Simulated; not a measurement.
**GaH5F2: search for a transition state**

Is there a first-order saddle for this ligand exchange through a proton shuttle, which should form Ga1–F6, H5–F8, H2–H7 and break Ga1–H2, H5–F6, H7–F8, and which two structures does it connect?

Computed with an electronic-structure code, Gaussian basis. Level: PBE0-D4, def2-SVP first, then def2-TZVP.

41 further runs of the same task are left out: 41 set aside as unsound or not needed.

### Step 1. Starting geometry

The guess: 8 atoms, charge 0, spin multiplicity 1.

Atoms are counted from 1 here; the program's logs count them from 0.

Bond lengths: Ga1–H3 1.540 Å, Ga1–H4 1.542 Å, Ga1–F6 2.126 Å. Angles: H3–Ga1–H4 128.0°, H3–Ga1–F6 102.5°, H4–Ga1–F6 109.0°.

As a file:

```csv
atom,x (Å),y (Å),z (Å)
Ga1,-0.7770,-0.2312,-0.5575
H2,0.5161,1.2967,-0.8227
H3,-0.0724,-1.5435,-0.9506
H4,-2.1958,0.2361,-0.9407
H5,0.5797,-0.2358,1.3307
F6,-0.5959,-0.2270,1.5606
H7,1.0488,0.7583,-0.2002
F8,1.4964,-0.0535,0.5803
```

Distances that are to change: Ga1–F6 2.13 Å, H5–F8 1.20 Å, H2–H7 0.98 Å, Ga1–H2 2.02 Å, H5–F6 1.20 Å, H7–F8 1.21 Å.

### Step 2. Relaxing the guess with the reacting distances held

The input, hold/in.yaml:

```yaml
crystal:
  periodic: [false, false, false]
  atoms:
    - {symbol: Ga, position_ang: [-0.777000, -0.231200, -0.557500]}
    - {symbol: H, position_ang: [0.516100, 1.296700, -0.822700]}
    - {symbol: H, position_ang: [-0.072400, -1.543500, -0.950600]}
    - {symbol: H, position_ang: [-2.195800, 0.236100, -0.940700]}
    - {symbol: H, position_ang: [0.579700, -0.235800, 1.330700]}
    - {symbol: F, position_ang: [-0.595900, -0.227000, 1.560600]}
    - {symbol: H, position_ang: [1.048800, 0.758300, -0.200200]}
    - {symbol: F, position_ang: [1.496400, -0.053500, 0.580300]}
basis:
  gaussian: {orbitals: def2-SVP}
hamiltonian: {xc: pbe0, dispersion: d4}
relax: {f_tol: 0.08, max_steps: 120, escape_saddle: false, constraints: [{distance: [0, 5]}, {distance: [4, 7]}, {distance: [1, 6]}, {distance: [0, 1]}, {distance: [4, 5]}, {distance: [6, 7]}]}
```

No record of the launch command was kept for these runs.

After this run come: Saddle search in the small basis; Saddle search in triple zeta; Checking the order of the point; Relaxing after a step of 0.30 Å one way along the mode; Relaxing after a step of 0.30 Å the other way along the mode.

**Question.** What will these runs give? Wanted: imaginary mode; barrier from the start side; barrier from the end side; energy of the step; pairs that change; zero-point energy at the saddle.

As calculated:

| quantity | value |
| --- | --- |
| imaginary mode | 944i cm⁻¹ |
| barrier from the start side | 14.1 kJ/mol |
| barrier from the end side | 58.1 kJ/mol |
| energy of the step | -44.0 kJ/mol |
| pairs that change | Ga1–F6 tightened, H2–H7 formed, H5–F8 formed, Ga1–H2 broken, H5–F6 broken, H7–F8 broken |
| zero-point energy at the saddle | 1.131 eV |

**Reading.** The point has a single imaginary mode (944i cm⁻¹), as a transition state must. It joins the planned start and end. At PBE0-D4/def2-TZVP the electronic barrier is 14.1 kJ/mol, about 6 kT at 298 K, and the step runs 44.0 kJ/mol downhill. A step off the saddle overshot and began above it in energy, so the link to its end is likely but not proven. The ends are the nearest minima, not always the lowest complexes.

Run times: 173 of the runs behind this (inputs of 2 to 8 atoms) took 0.05 to 52 s of wall time each (median 0.45 s), on 4 threads (processor not recorded). For example: PBE0-D4/def2-TZVP relaxation (6 runs, 2 to 4 atoms), 0.1 to 2.3 s each; PBE0-D4/def2-TZVP vibrational analysis (9 runs, 2 to 8 atoms), 0.15 to 52 s each; PBE0-D4/def2-SVP (8 atoms), 5.5 s; PBE0-D4/def2-TZVP (2 runs, 8 atoms), 10 to 13 s each. This isn't a like-for-like benchmark. The program was a development build.
